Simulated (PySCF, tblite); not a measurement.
# C₅H₁₂BBrSi: geometry, infrared bands and NMR shifts

What infrared bands and NMR shifts should C₅H₁₂BBrSi (`BrC[C@H]1B[SiH2]CCC1`) show?

Computed with tblite 0.8.0 and PySCF 2.14.0, with density-fitted response routines of our own, on a single molecule in the gas phase. Atoms are numbered from 0 throughout.

## 1. Starting geometry

20 atoms, charge 0, multiplicity 1; geometry from: force field or distance geometry start.

Bonds of the start (Å): Br0–C1 1.95, C1–C2 1.53, C2–B3 1.62, B3–Si4 1.93, Si4–C5 1.87, C5–C6 1.54, C6–C7 1.55, C7–C2 1.54, C1–H8 1.13, C1–H9 1.10, C2–H10 1.11, B3–H11 1.17, Si4–H12 1.47, Si4–H13 1.46, C5–H14 1.10, C5–H15 1.11, C6–H16 1.11, C6–H17 1.11, C7–H18 1.11, C7–H19 1.11.

## 2. Geometry optimisation with GFN2-xTB

Job settings and geometry (Å):

```
{"job": {"kind": "relax", "xc": "GFN2-xTB", "basis": "xTB"}, "charge": 0, "multiplicity": 1}
Br     3.720200     1.347300    -0.084900
C      2.523000    -0.176200    -0.280700
C      1.112300     0.134800     0.215200
B      0.394700     1.221600    -0.756500
Si    -1.490900     1.496100    -0.460300
C     -2.110300    -0.220300    -0.056800
C     -1.142300    -0.933700     0.900800
C      0.266900    -1.153300     0.302200
H      2.965000    -1.002800     0.344200
H      2.516500    -0.513700    -1.327700
H      1.168900     0.579000     1.228000
H      0.897700     1.558400    -1.756200
H     -2.153000     2.031900    -1.659400
H     -1.680000     2.379500     0.689100
H     -2.208200    -0.794400    -0.992100
H     -3.110300    -0.133600     0.427700
H     -1.578100    -1.926500     1.150900
H     -1.063900    -0.376400     1.858600
H      0.793600    -1.881200     0.955600
H      0.173100    -1.625800    -0.700900
```

Launch:

```console
$ OMP_NUM_THREADS=1 python probes_run.py task.json out
```

This one command runs all jobs of the session in turn.

Standard output:

```text
step      E/eV     max force
  0    -648.68857    1.487
  1    -648.79438    0.519
  2    -648.83570    0.379
  3    -648.86108    0.384
  4    -648.87871    0.309
  5    -648.88815    0.265
  6    -648.89746    0.218
  7    -648.90543    0.265
  8    -648.91185    0.182
  9    -648.91617    0.126
 10    -648.91950    0.104
 11    -648.92217    0.153
 12    -648.92416    0.125
 13    -648.92550    0.079
 14    -648.92647    0.078
 15    -648.92740    0.075
 16    -648.92845    0.091
 17    -648.92960    0.081
 18    -648.93059    0.062
 19    -648.93127    0.055
 20    -648.93177    0.045
 21    -648.93223    0.056
 22    -648.93271    0.055
 23    -648.93318    0.048
 24    -648.93361    0.045
 25    -648.93403    0.055
 26    -648.93445    0.049
 27    -648.93477    0.047
 28    -648.93498    0.035
 29    -648.93512    0.025
 30    -648.93527    0.028
 31    -648.93545    0.035
 32    -648.93561    0.038
 33    -648.93572    0.030
 34    -648.93579    0.022
 35    -648.93585    0.022
 36    -648.93592    0.022
 37    -648.93600    0.024
 38    -648.93608    0.027
 39    -648.93615    0.022
 40    -648.93622    0.021
 41    -648.93627    0.020
 42    -648.93631    0.015
 43    -648.93635    0.016
 44    -648.93638    0.013
 45    -648.93640    0.011
 46    -648.93643    0.015
 47    -648.93646    0.014
 48    -648.93649    0.017
 49    -648.93652    0.012
 50    -648.93655    0.012
 51    -648.93658    0.012
 52    -648.93660    0.015
 53    -648.93663    0.015
 54    -648.93666    0.014
 55    -648.93668    0.012
 56    -648.93670    0.008
```

Relaxation path: (not every step is listed)

| step | energy from step 0 (eV) | largest force (eV/Å) |
| --- | --- | --- |
| 0 | 0.0000 | 1.4869 |
| 1 | -0.1058 | 0.5188 |
| 2 | -0.1471 | 0.3791 |
| 3 | -0.1725 | 0.3836 |
| 4 | -0.1901 | 0.3088 |
| 5 | -0.1996 | 0.2654 |
| 6 | -0.2089 | 0.2183 |
| 7 | -0.2169 | 0.2650 |
| 8 | -0.2233 | 0.1819 |
| 12 | -0.2356 | 0.1249 |
| 16 | -0.2399 | 0.0912 |
| 20 | -0.2432 | 0.0454 |
| 24 | -0.2450 | 0.0447 |
| 28 | -0.2464 | 0.0350 |
| 32 | -0.2470 | 0.0379 |
| 36 | -0.2473 | 0.0224 |
| 40 | -0.2477 | 0.0211 |
| 44 | -0.2478 | 0.0133 |
| 48 | -0.2479 | 0.0171 |
| 51 | -0.2480 | 0.0117 |
| 52 | -0.2480 | 0.0153 |
| 53 | -0.2481 | 0.0149 |
| 54 | -0.2481 | 0.0140 |
| 55 | -0.2481 | 0.0120 |
| 56 | -0.2481 | 0.0078 |

Close pairs (by a distance rule), those that changed most:

| bond | before (Å) | after (Å) | change (Å) |
| --- | --- | --- | --- |
| Si4–C5 | 1.869 | 1.916 | +0.047 |
| C2–B3 | 1.625 | 1.583 | -0.042 |
| C1–H8 | 1.127 | 1.091 | -0.035 |
| B3–Si4 | 1.928 | 1.954 | +0.025 |
| C5–H15 | 1.115 | 1.090 | -0.025 |
| C7–H19 | 1.113 | 1.094 | -0.019 |
| C6–C7 | 1.547 | 1.528 | -0.018 |
| C6–H17 | 1.111 | 1.093 | -0.018 |

The end geometry stands in the next job.

## 3. Vibrational analysis with GFN2-xTB

Job settings and geometry (Å):

```
{"job": {"kind": "ir", "xc": "GFN2-xTB", "basis": "xTB"}, "charge": 0, "multiplicity": 1}
Br     3.730776     1.300635    -0.124282
C      2.526650    -0.236839    -0.216884
C      1.093931     0.153939     0.143574
B      0.416355     1.197770    -0.835361
Si    -1.473659     1.539080    -0.476332
C     -2.107086    -0.216008    -0.039820
C     -1.125734    -0.932075     0.883228
C      0.255275    -1.141745     0.263182
H      2.940406    -0.974445     0.473101
H      2.599192    -0.614963    -1.236559
H      1.122155     0.591608     1.152454
H      1.027652     1.616142    -1.743255
H     -2.334777     2.054587    -1.553294
H     -1.753874     2.383825     0.700652
H     -2.237805    -0.807968    -0.948111
H     -3.083652    -0.171566     0.442043
H     -1.528560    -1.915563     1.145917
H     -1.022401    -0.366971     1.813034
H      0.808002    -1.856759     0.881066
H      0.142006    -1.592005    -0.727388
```

Standard output:

```text
mode    cm-1     km/mol
  1      36.2      1.88
  2      68.7      3.19
  3     116.5      2.16
  4     128.3      1.99
  5     228.4      0.52
  6     257.1      4.72
  7     265.1      0.48
  8     293.3      3.70
  9     371.8      4.06
 10     411.6     44.66
 11     488.5     15.96
 12     555.9     13.09
 13     608.2     96.93
 14     643.7     10.53
 15     668.8     17.06
 16     690.0     30.30
 17     719.8     39.43
 18     782.2     83.07
 19     810.8    290.18
 20     835.8     14.04
 21     875.6      3.06
 22     906.1      7.09
 23     955.6      3.91
 24     987.8     15.54
 25    1013.7      4.52
 26    1050.0      5.85
 27    1079.3     12.61
 28    1098.4     10.08
 29    1128.2      8.34
 30    1140.1      8.11
 31    1191.1      3.46
 32    1217.9      0.69
 33    1240.2     44.14
 34    1284.7     31.16
 35    1293.4      0.52
 36    1306.3      3.98
 37    1349.4      0.62
 38    1353.2      4.64
 39    1450.1      0.95
 40    1486.8      0.82
 41    1497.7      1.90
 42    1504.7      0.23
 43    2164.0    347.53
 44    2196.4    362.67
 45    2638.1     95.50
 46    2880.6     17.63
 47    2934.9     28.03
 48    2939.9     55.29
 49    2961.7     11.33
 50    2963.8     13.34
 51    2966.8     30.14
 52    2973.0     99.92
 53    2990.4     17.44
 54    2994.5     42.68
```

The strongest bands and the atoms that carry them (share of the mass-weighted mode):

| cm⁻¹ | km/mol | atoms |
| --- | --- | --- |
| 608 | 96.9 | H12 44 %, B3 14 %, C1 13 %, H11 11 % |
| 782 | 83.1 | H15 23 %, C5 22 %, H13 12 %, H14 12 % |
| 811 | 290.2 | H13 44 %, H12 43 % |
| 2164 | 347.5 | H13 93 % |
| 2196 | 362.7 | H12 94 % |
| 2638 | 95.5 | H11 92 % |
| 2940 | 55.3 | H16 43 %, H18 21 %, H19 16 %, H17 11 % |
| 2973 | 99.9 | H17 56 %, H14 26 % |

## 4. Shielding tensors: PBE0/pcSseg-1

Settings changed since step 3:

```diff
@@ -1,2 +1,2 @@
-{"job": {"kind": "ir", "xc": "GFN2-xTB", "basis": "xTB"}, "charge": 0, "multiplicity": 1}
+{"job": {"kind": "nmr", "xc": "PBE0", "basis": "pcSseg-1"}, "charge": 0, "multiplicity": 1}
 Br     3.730776     1.300635    -0.124282
```

Method: GIAO PBE0/pcSseg-1 NMR shielding, non-relativistic, gas phase.

Standard output:

```text
coarse grid: 74488 points
cycle   1  E = -3085.1716749705  dE = -5.291e-01  |g| = 7.636e-01  |ddm| = 4.031e+00
cycle   2  E = -3085.1642179012  dE =  7.457e-03  |g| = 5.354e-01  |ddm| = 7.746e-01
cycle   3  E = -3085.2098530742  dE = -4.564e-02  |g| = 1.858e-01  |ddm| = 6.209e-01
cycle   4  E = -3085.2188292617  dE = -8.976e-03  |g| = 2.586e-02  |ddm| = 2.196e-01
cycle   5  E = -3085.2189376652  dE = -1.084e-04  |g| = 4.942e-03  |ddm| = 2.751e-02
cycle   6  E = -3085.2189424399  dE = -4.775e-06  |g| = 2.112e-03  |ddm| = 6.350e-03
final grid: 156712 points
cycle   7  E = -3085.2189790730  dE =  1.217e-06  |g| = 3.096e-03  |ddm| = 5.526e-03
cycle   8  E = -3085.2189758469  dE =  3.226e-06  |g| = 4.701e-03  |ddm| = 7.197e-03
cycle   9  E = -3085.2189815036  dE = -5.657e-06  |g| = 1.833e-04  |ddm| = 4.479e-03
cycle  10  E = -3085.2189815114  dE = -7.746e-09  |g| = 1.543e-05  |ddm| = 1.948e-04
cycle  11  E = -3085.2189815115  dE = -7.049e-11  |g| = 5.883e-06  |ddm| = 2.829e-05
converged SCF energy = -3085.2189815115

GIAO shielding tensors (ppm)
atom      isotropic    diamagn.    paramagn.     s11        s22        s33       span
  0 Br    2281.930    3121.884    -839.954   1736.206   2099.503   3010.081   1273.875
  1 C      136.005     242.941    -106.936    104.227    140.514    163.273     59.046
  2 C      129.988     250.791    -120.803     92.637    129.726    167.600     74.963
  3 B      -13.588     195.335    -208.923   -125.830    -49.366    134.432    260.263
  4 Si     431.716     879.846    -448.130    401.138    428.292    465.719     64.581
  5 C      171.579     250.318     -78.739    152.228    161.712    200.797     48.569
  6 C      156.087     247.554     -91.467    151.372    152.243    164.646     13.274
  7 C      148.396     249.041    -100.645    120.042    145.606    179.541     59.499
  8 H       28.266      28.569      -0.303     21.156     29.135     34.508     13.352
  9 H       28.212      28.581      -0.369     21.590     28.956     34.089     12.499
 10 H       29.412      32.420      -3.008     22.666     31.076     34.495     11.829
 11 H       21.146      29.833      -8.687      8.900     25.089     29.450     20.549
 12 H       27.865      28.276      -0.411     24.287     25.315     33.993      9.706
 13 H       27.672      28.431      -0.759     24.698     25.953     32.366      7.669
 14 H       30.977      30.664       0.313     26.912     28.945     37.075     10.164
 15 H       30.167      28.969       1.198     25.070     27.724     37.708     12.638
 16 H       29.432      30.056      -0.624     23.459     28.483     36.354     12.896
 17 H       29.923      31.692      -1.769     26.166     29.306     34.296      8.130
 18 H       29.841      32.302      -2.461     23.867     30.751     34.904     11.038
 19 H       30.640      32.795      -2.155     26.197     30.913     34.810      8.613
```

Wall time 60 s (1 thread of Arm Neoverse V1, shared host); peak memory 1 GiB.

Shifts follow as δ = σ(reference) − σ, with reference shieldings (ppm) from runs at the same level and on the same kind of geometry: 1H TMS 31.72, 13C TMS 186.9, 29Si TMS 349.2, 11B BF3·OEt2 100.1, 79Br HBr 2622. The references are single molecules in the gas phase.

| atoms | environment | σ (ppm) | δ (ppm) | δ scaled to CDCl3 |
| --- | --- | --- | --- | --- |
| C2 | sp3 CH bonded to B | 130.0 | 56.9 | 53.7 |
| C1 | sp3 CH2 bonded to Br | 136.0 | 50.9 | 32.9 |
| C7 | sp3 CH2 in a ring | 148.4 | 38.5 | 35.7 |
| C6 | sp3 CH2 in a ring | 156.1 | 30.8 | 28.2 |
| C5 | sp3 CH2 bonded to Si | 171.6 | 15.3 | 13.1 |
| H11 | hydrogen on a boron bonded to C, Si, in a 6-membered ring | 21.15 | 10.57 | – |
| H13 | hydrogen on a silicon bonded to C, B, in a 6-membered ring | 27.67 | 4.04 | – |
| H12 | hydrogen on a silicon bonded to C, B, in a 6-membered ring | 27.87 | 3.85 | – |
| H9 | hydrogen on an sp3 CH2 bonded to Br | 28.21 | 3.50 | 3.41 |
| H8 | hydrogen on an sp3 CH2 bonded to Br | 28.27 | 3.45 | 3.36 |
| H10 | hydrogen on an sp3 CH bonded to B | 29.41 | 2.30 | 2.28 |
| H16 | hydrogen on an sp3 CH2 in a ring | 29.43 | 2.29 | 2.26 |
| H18 | hydrogen on an sp3 CH2 in a ring | 29.84 | 1.88 | 1.87 |
| H17 | hydrogen on an sp3 CH2 in a ring | 29.92 | 1.79 | 1.80 |
| H15 | hydrogen on an sp3 CH2 bonded to Si | 30.17 | 1.55 | 1.57 |
| H19 | hydrogen on an sp3 CH2 in a ring | 30.64 | 1.08 | 1.12 |
| H14 | hydrogen on an sp3 CH2 bonded to Si | 30.98 | 0.74 | 0.80 |
| Br0 | bromine bonded to C | 2282 | 340 | – |
| B3 | boron bonded to C, Si, H, in a 6-membered ring | -13.6 | 113.7 | – |
| Si4 | silicon bonded to C, B, 2 H, in a 6-membered ring | 431.7 | -82.6 | – |

The scaled column applies a straight-line fit of computed shieldings to shifts measured in CDCl3, with any fitted terms for Cl, Br or S neighbours (root-mean-square error 0.16 ppm for H, 1.9 ppm for C).

Charges from the same density, by scheme (e):

| atoms | Mulliken | IAO | Hirshfeld | ESP fit |
| --- | --- | --- | --- | --- |
| Br0 | -0.18 | -0.08 | -0.06 | -0.07 |
| C1 | -0.11 | -0.27 | -0.04 | -0.86 |
| C2 | -0.48 | -0.23 | -0.10 | 0.52 |
| B3 | 0.04 | -0.08 | 0.09 | -0.05 |
| Si4 | 0.48 | 0.58 | 0.25 | 0.32 |
| C5 | -0.51 | -0.52 | -0.16 | -0.26 |
| C6 | -0.21 | -0.25 | -0.06 | 0.05 |
| C7 | -0.21 | -0.24 | -0.06 | -0.14 |

Mayer bond orders: Br0–C1 1.01, C1–C2 1.01, C2–B3 0.93, B3–Si4 0.95, Si4–C5 0.89, C5–C6 1.03, C6–C7 1.04, C7–C2 0.99.

Ring of atoms C2, B3, Si4, C5, C6, C7: NICS(0) -0.8, NICS(1) -1.9, NICS(1)zz 3.0 ppm (means of both faces; NICS(1) differs between them: -3.5 and -0.4).

The two faces differ (NICS(1)zz 0.1 and 6.0 ppm).

## 5. Outcome

| quantity | value |
| --- | --- |
| strongest single infrared mode (GFN2-xTB) | 2196 cm⁻¹, 363 km/mol |
| zero-point energy (GFN2-xTB) | 98.6 kcal/mol |
| 13C shifts against TMS (PBE0/pcSseg-1) | 56.9, 50.9, 38.5, 30.8, 15.3 ppm |
| 1H shifts against TMS (PBE0/pcSseg-1) | 10.57, 4.04, 3.85, 3.50, 3.45, 2.30, 2.29, 1.88, 1.79, 1.55, 1.08, 0.74 ppm |
| 79Br shifts against HBr (PBE0/pcSseg-1) | 340 ppm |
| 11B shifts against BF3·OEt2 (PBE0/pcSseg-1) | 113.7 ppm |
| 29Si shifts against TMS (PBE0/pcSseg-1) | -82.6 ppm |

In words: Relaxing lowered the energy by 0.248 eV in 56 steps; the close pair that moved most is Si4–C5, from 1.869 to 1.916 Å. All 54 modes are real, so the xTB geometry is a minimum. The strongest single mode, at 2196 cm⁻¹, moves mainly H12. Unscaled tight-binding wavenumbers are off by several per cent, some by more. Its intensities can rank the bands wrongly. C1 stands next to heavy halogen, whose spin-orbit shielding this run leaves out, so the computed shift lies too far downfield, most of all for carbon beside Br or I. At PBE0/pcSseg-1: The largest span, 1274 ppm, is at Br0, where the paramagnetic term is -840 ppm. Spin-orbit coupling is left out, which matters for shieldings and couplings at and beside the heavy atoms.
